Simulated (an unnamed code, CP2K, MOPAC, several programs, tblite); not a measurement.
Energy against volume for AlGa3As4, ordered on the zincblende lattice (Pmm2) with 8 atoms a cell, at fixed shape and fractional coordinates, computed by several methods (PBE and r2SCAN, where shown, with plane waves in the unnamed code); the cell shown is that of r2SCAN. With free coordinates or axes held, a curve is too stiff, and on another method's shape its minimum isn't the method's own volume. It is orthorhombic, Pmm2 (No. 25); conventional cell a = 4.013 Å, b = 8.021 Å, c = 5.664 Å, 22.79 Å³ an atom. Al has 4 As at 2.45–2.46 Å; As has 2 Al at 2.45 Å and 2 Ga at 2.46 Å; Ga has 4 As at 2.45–2.46 Å; As has 3 Ga at 2.45–2.46 Å and 1 Al at 2.46 Å; As has 4 Ga at 2.45–2.46 Å. No spin polarisation. The prototype was imposed, so other structures may be more stable. Energies count from each curve's lowest point; fits are third-order Birch-Murnaghan.

```
Al As Ga
1.0
     4.01258    0.00000    0.00000
     0.00000    8.02075    0.00000
     0.00000    0.00000    5.66432
Al As Ga
1 4 3
Direct
  0.00000 0.00000 0.00095
  0.50000 0.00000 0.24994
  0.00000 0.24988 0.75023
  0.50000 0.50000 0.24926
  0.00000 0.75012 0.75023
  0.50000 0.25054 0.50004
  0.00000 0.50000 0.99930
  0.50000 0.74946 0.50004
```

GFN1-xTB (tblite), on the shape of the cell shown, as a cluster of 48 atoms at the zone centre:
```
V (Å³/atom)  E (meV/atom)
     20.053        172.27
     21.420         72.83
     22.788         29.31
     24.155          5.44
     25.522          0.00
```
This method gives a far smaller gap than DFT in a full basis, or none.
The lowest point is an end point, so the minimum isn't bracketed.

PBE/SZV (CP2K), on the shape of the cell shown:
```csv
V (Å³/atom),E (meV/atom)
20.053,245.02
21.420,105.72
22.788,30.27
24.155,0.00
25.522,2.95
```
V₀ = 24.68 Å³ an atom and B₀ = 61 GPa.

light PBE (260 eV, its own mesh), on the shape of the cell shown:
```
V (Å³/atom)  E (meV/atom)
     20.965        122.36
     21.876         49.55
     22.788         19.26
     23.699          0.00
     24.611          3.87
     25.522         39.07
```
The points scatter about a smooth fit, as a low cutoff and a light mesh can make them, so no fit is quoted.

Question: PM7 (MOPAC), on the shape of the cell shown, as a cluster of 48 atoms at the zone centre, gives
```tsv
V (Å³/atom)	E (meV/atom)
20.053	150.05
21.420	33.74
22.788	0.00
24.155	26.73
25.522	95.57
```
What equilibrium volume and bulk modulus follow?

Answer: V₀ = 22.79 Å³ an atom and B₀ = 115 GPa.

PBE/DZVP (CP2K), on the shape of the cell shown:
```
V (Å³/atom)  E (meV/atom)
     20.053        166.61
     21.420         60.64
     22.788         10.87
     24.155          0.00
     25.522         17.34
```
V₀ = 23.92 Å³ an atom and B₀ = 60 GPa.

The runs are scalar-relativistic, without spin-orbit coupling.

Wall-clock times: PBE single point in the unnamed code (6 runs, 8 atoms), 1.3 to 2.7 s each on 2 threads. They ran on Arm Neoverse V2. Each time covers all that its run computed. The hosts were shared with other jobs. The unnamed code was a development build.
